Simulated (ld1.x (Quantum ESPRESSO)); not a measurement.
**Pseudopotential generation for Ta: PAW, LDA (PW92)**

Aim: build the potential from the settings below, then test how well it stands in for the atom: other configurations, scattering, ghost states and the plane-wave cutoff that it needs.

The numbers are computed with ld1.x (Quantum ESPRESSO) 7.5 (LDA (PW92), scalar-relativistic, spin-unpolarised reference atom).

### Step 1. The atom and the settings

Typed settings, in words:

```json
{
  "element": "tantalum (Ta, Z = 73)",
  "type": "PAW",
  "frozen core": "[Xe]",
  "valence charge": "19",
  "reference configuration": "4f14 5d3 6s2 6p0",
  "partial waves": "6s (bound): rcut 2.65, rcutus 2.95 bohr; 6s channel at 0.85 Ry: rcut 2.65, rcutus 2.95 bohr; 6p (bound, empty): rcut 4.10, rcutus 4.60 bohr; 6p channel at 1.25 Ry: rcut 4.10, rcutus 4.60 bohr; 5d (bound): rcut 1.65, rcutus 2.10 bohr; 5d channel at 2.85 Ry: rcut 1.65, rcutus 2.10 bohr; 4f (bound): rcut 0.50, rcutus 0.55 bohr; 4f channel at -1.5 Ry: rcut 0.50, rcutus 0.55 bohr",
  "local potential": "all-electron potential smoothed inside 0.95 bohr (lloc = -2)",
  "core correction": "Bessel-smoothed model core, default radius (core density twice the valence density)",
  "augmentation charge": "BESSEL, radius 0.40 bohr"
}
```

The outer shells as boxes (Hund's rule for the drawing; the calculation is spin-unpolarised):

```
[Xe] core
4f [↑↓][↑↓][↑↓][↑↓][↑↓][↑↓][↑↓]
5d [↑ ][↑ ][↑ ][  ][  ]
6s [↑↓]
6p [  ][  ][  ]
```

The nodes and maxima of the atom's own shells, from an earlier all-electron run, set the scale for the radii.

All-electron outer shells of the reference configuration (LDA (PW92), scalar-relativistic, ld1.x):

| shell | level (eV) | outermost node (bohr) | outermost maximum (bohr) |
| --- | --- | --- | --- |
| 5s | -73.19 | 0.54 | 0.98 |
| 5p | -39.56 | 0.58 | 1.13 |
| 4f | -24.93 | – | 0.44 |
| 6s | -5.61 | 1.32 | 2.74 |
| 5d | -3.78 | 0.65 | 1.58 |
| 6p | -1.48 | 1.59 | 3.89 |

### Step 2. Generation

File Ta.in:

```
 &input
   title='Ta', zed=73., rel=1, dft='PW', iswitch=3,
   config='[Xe] 4f14 5d3 6s2 6p0',
   nld=4, rlderiv=5.00, eminld=-4.0, emaxld=5.0, deld=0.02
 /
 &inputp
   pseudotype=3, lpaw=.true., tm=.true., lloc=-2, rcloc=0.95,
   nlcc=.true., new_core_ps=.true.,
   which_augfun='BESSEL', rmatch_augfun=0.40,
   file_pseudopw='Ta.UPF', file_wfcaegen='ae.wfc', file_wfcncgen='nc.wfc', file_beta='beta', file_chi='chi', file_wfcusgen='us.wfc'
 /
8
6S  1  0   2.00   0.00  2.65  2.95  0.0
6S  1  0   0.00   0.85  2.65  2.95  0.0
6P  2  1   0.00   0.00  4.10  4.60  0.0
6P  2  1   0.00   1.25  4.10  4.60  0.0
5D  3  2   3.00   0.00  1.65  2.10  0.0
5D  3  2   0.00   2.85  1.65  2.10  0.0
4F  4  3  14.00   0.00  0.50  0.55  0.0
4F  4  3   0.00  -1.50  0.50  0.55  0.0
 &test
   configts(1)='4f14 5d3 6s2 6p0'
 /
```

The run is started by

```sh
$ ld1.x < Ta.in > Ta.out
```

The output, Ta.out (without the banner and most projector matrices):

```text
     Program LD1 v.7.5
     --------------------------- All-electron run ----------------------------

     Ta
     scalar relativistic calculation

     atomic number is 73.00
     dft =PW   lsd =0 sic =0 latt =0  beta=0.20 tr2=1.0E-14
     Exchange-correlation= PW
                           (   1   4   0   0   0   0   0)
     mesh =1273 r(mesh) = 100.43799 a.u. xmin = -7.00 dx = 0.01250
     1 Ry =  13.60569312 eV, c = 137.03599908

     n l     nl                  e(Ry)          e(Ha)          e(eV)
     1 0     1S 1( 2.00)     -4947.5398     -2473.7699    -67314.7087
     2 0     2S 1( 2.00)      -850.1241      -425.0620    -11566.5271
     2 1     2P 1( 6.00)      -745.2653      -372.6327    -10139.8511
     3 0     3S 1( 2.00)      -194.7097       -97.3548     -2649.1598
     3 1     3P 1( 6.00)      -163.5274       -81.7637     -2224.9032
     4 0     4S 1( 2.00)       -39.6482       -19.8241      -539.4406
     4 1     4P 1( 6.00)       -29.4148       -14.7074      -400.2083
     3 2     3D 1(10.00)      -127.0837       -63.5419     -1729.0623
     5 0     5S 1( 2.00)        -5.3797        -2.6898       -73.1939
     5 1     5P 1( 6.00)        -2.9078        -1.4539       -39.5624
     4 2     4D 1(10.00)       -16.3167        -8.1584      -222.0007
     4 3     4F 1(14.00)        -1.8323        -0.9161       -24.9291
     5 2     5D 1( 3.00)        -0.2780        -0.1390        -3.7826
     6 0     6S 1( 2.00)        -0.4125        -0.2063        -5.6128
     6 1     6P 1( 0.00)        -0.1086        -0.0543        -1.4776

     final scf error:  5.7E-15 reached in  28 iterations

     Etot =  -31190.686556 Ry,  -15595.343278 Ha, -424370.909575 eV

     Ekin =   34267.194789 Ry,   17133.597395 Ha,  466228.936487 eV
     Encl =  -77054.235845 Ry,  -38527.117922 Ha,-1048376.286730 eV
     Eh   =   12208.120285 Ry,    6104.060143 Ha,  166099.938211 eV
     Exc  =    -611.765786 Ry,    -305.882893 Ha,   -8323.497542 eV

     normalization and overlap integrals

     s(1S/1S) =  1.000000  <r> =   0.0187  <r2> =    0.0005  r(max) =   0.0116
     s(2S/2S) =  1.000000  <r> =   0.0790  <r2> =    0.0074  r(max) =   0.0670
     s(2P/2P) =  1.000000  <r> =   0.0706  <r2> =    0.0061  r(max) =   0.0549
     s(3S/3S) =  1.000000  <r> =   0.2050  <r2> =    0.0480  r(max) =   0.1891
     s(3P/3P) =  1.000000  <r> =   0.2050  <r2> =    0.0487  r(max) =   0.1868
     s(4S/4S) =  1.000000  <r> =   0.4590  <r2> =    0.2379  r(max) =   0.4315
     s(4P/4P) =  1.000000  <r> =   0.4880  <r2> =    0.2710  r(max) =   0.4480
     s(3D/3D) =  1.000000  <r> =   0.1857  <r2> =    0.0404  r(max) =   0.1510
     s(5S/5S) =  1.000000  <r> =   1.0994  <r2> =    1.3599  r(max) =   0.9847
     s(5P/5P) =  1.000000  <r> =   1.2942  <r2> =    1.9043  r(max) =   1.1298
     s(4D/4D) =  1.000000  <r> =   0.5233  <r2> =    0.3177  r(max) =   0.4593
     s(4F/4F) =  1.000000  <r> =   0.6394  <r2> =    0.5211  r(max) =   0.4424
     s(5D/5D) =  1.000000  <r> =   2.2470  <r2> =    6.2421  r(max) =   1.5833
     s(6S/6S) =  1.000000  <r> =   3.2789  <r2> =   12.2730  r(max) =   2.7443
     s(6P/6P) =  1.000000  <r> =   4.8466  <r2> =   27.4024  r(max) =   3.8944

     ------------------------ End of All-electron run ------------------------

     --------------------- Generating PAW atomic setup --------------------

      Generating local potential from pseudized AE potential:
      Matching radius rcloc =   0.9500
      Enforcing V''(0)=0 (lloc=-2)

      Local pseudo, rcloc= 0.960 Estimated cut-off energy=    34.15 Ry

      Computing core charge for nlcc:

       r > 0.52 : true rho core
      Core charge pseudized with two Bessel functions
      Integrated core pseudo-charge :  33.71
      Wfc-us  6S rcutus= 2.958  Estimated cut-off energy=     5.22 Ry
      Wfc-us  6S rcutus= 2.958  Estimated cut-off energy=     7.95 Ry
      Wfc-us  6P rcutus= 4.639  Estimated cut-off energy=     3.59 Ry
      Wfc-us  6P rcutus= 4.639  Estimated cut-off energy=     7.79 Ry
      Wfc-us  5D rcutus= 2.085  Estimated cut-off energy=    26.16 Ry
      Wfc-us  5D rcutus= 2.085  Estimated cut-off energy=    46.23 Ry
      Wfc-us  4F rcutus= 0.554  Estimated cut-off energy=   502.77 Ry
      Wfc-us  4F rcutus= 0.554  Estimated cut-off energy=   503.72 Ry

     Required augmentation: BESSEL   radius:    0.400000
     Suggested rho cutoff for augmentation: 964.64 Ry

     Estimated PAW energy = -922.156392 Ryd

     The PAW screened D coefficients
     1.68466     1.76156     0.00000     0.00000     0.00000     0.00000
     0.00000     0.00000
     1.76156     1.86479     0.00000     0.00000     0.00000     0.00000
     0.00000     0.00000
     0.00000     0.00000     0.30344     0.39533     0.00000     0.00000
     0.00000     0.00000
     0.00000     0.00000     0.39533     0.58851     0.00000     0.00000
     0.00000     0.00000
     0.00000     0.00000     0.00000     0.00000     0.39754     0.86085
     0.00000     0.00000
     0.00000     0.00000     0.00000     0.00000     0.86085     1.02972
     0.00000     0.00000
     0.00000     0.00000     0.00000     0.00000     0.00000     0.00000
   -28.03073   -20.03189
     0.00000     0.00000     0.00000     0.00000     0.00000     0.00000
   -20.03189   -16.38386

     The PAW descreened D coefficients (US)
    -8.38514    -8.46072     0.00000     0.00000     0.00000     0.00000
     0.00000     0.00000
    -8.46072    -8.56330     0.00000     0.00000     0.00000     0.00000
     0.00000     0.00000
     0.00000     0.00000    -5.96600    -5.50722     0.00000     0.00000
     0.00000     0.00000
     0.00000     0.00000    -5.50722    -6.88623     0.00000     0.00000
     0.00000     0.00000
     0.00000     0.00000     0.00000     0.00000     1.60770    -2.18983
     0.00000     0.00000
     0.00000     0.00000     0.00000     0.00000    -2.18983    -7.77355
     0.00000     0.00000
     0.00000     0.00000     0.00000     0.00000     0.00000     0.00000
   -25.23362   -18.00155
     0.00000     0.00000     0.00000     0.00000     0.00000     0.00000
   -18.00155   -14.87671

     ------------------- End of pseudopotential generation -------------------

     [... the all-electron block is printed once more ...]


     Computing logarithmic derivative in   4.96945
     Computing logarithmic derivative in   4.96945
     Computing the partial wave expansion
     R is outside the sphere for l=    0 j= 0.00
     R is outside the sphere for l=    0 j= 0.00
     R is outside the sphere for l=    1 j= 0.00
     R is outside the sphere for l=    1 j= 0.00
     R is outside the sphere for l=    2 j= 0.00
     R is outside the sphere for l=    2 j= 0.00
     R is outside the sphere for l=    3 j= 0.00
     R is outside the sphere for l=    3 j= 0.00

     ---------------------- Testing the pseudopotential ----------------------

     Ta
     scalar relativistic calculation

     atomic number is 73.00   valence charge is 19.00
     dft = SLA  PW   NOGX NOGC   lsd =0 sic =0 latt =0  beta=0.20 tr2=1.0E-14
     mesh =1273 r(mesh) = 100.43799 xmin = -7.00 dx = 0.01250

     n l     nl             e AE (Ry)        e PS (Ry)    De AE-PS (Ry)
     4 3     4F   1(14.00)       -1.83226       -1.83217       -0.00008
     3 2     5D   1( 3.00)       -0.27802       -0.27823        0.00022
     1 0     6S   1( 2.00)       -0.41253       -0.41274        0.00021
     2 1     6P   1( 0.00)       -0.10860       -0.10872        0.00012

     eps = 3.2E-15  iter = 12

     Etot =  -31190.686556 Ry,  -15595.343278 Ha, -424370.909575 eV
     Etotps =  -922.164438 Ry,    -461.082219 Ha,  -12546.686348 eV

     Ekin =     983.429296 Ry,     491.714648 Ha,   13380.237204 eV
     Encl =   -1653.192377 Ry,    -826.596189 Ha,  -22492.828160 eV
     Ehrt =     359.365832 Ry,     179.682916 Ha,    4889.421231 eV
     Ecxc =    -611.767188 Ry,    -305.883594 Ha,   -8323.516623 eV
     (Ecc =    -125.130074 Ry,     -62.565037 Ha,   -1702.481390 eV)

     ---------------------- End of pseudopotential test ----------------------
```

Wall time 3 s (1 thread of Neoverse-V2, shared host). This counts the later configuration tests of the new file too.

Partial waves on a coarse radial grid (AE all-electron, PS pseudo):

| r (bohr) | 6p AE | 6p PS |
| --- | --- | --- |
| 0.230 | -0.0041 | 0.0061 |
| 0.460 | 0.0906 | 0.0242 |
| 0.690 | -0.0971 | 0.0531 |
| 0.920 | -0.1974 | 0.0912 |
| 1.150 | -0.1801 | 0.1363 |
| 1.380 | -0.0979 | 0.1860 |
| 1.610 | 0.0075 | 0.2377 |
| 1.840 | 0.1128 | 0.2888 |
| 2.070 | 0.2073 | 0.3371 |
| 2.300 | 0.2872 | 0.3806 |
| 2.530 | 0.3519 | 0.4180 |
| 2.760 | 0.4023 | 0.4483 |
| 2.990 | 0.4398 | 0.4712 |
| 3.220 | 0.4662 | 0.4869 |
| 3.450 | 0.4830 | 0.4959 |
| 3.680 | 0.4918 | 0.4990 |
| 3.910 | 0.4939 | 0.4974 |
| 4.140 | 0.4905 | 0.4917 |
| 4.370 | 0.4827 | 0.4829 |
| 4.600 | 0.4714 | 0.4714 |
| 4.830 | 0.4573 | 0.4573 |
| 5.060 | 0.4411 | 0.4411 |
| 5.290 | 0.4235 | 0.4235 |
| 5.520 | 0.4048 | 0.4048 |
| 5.750 | 0.3856 | 0.3856 |
| 5.980 | 0.3660 | 0.3660 |

[end of part 1 of 2]
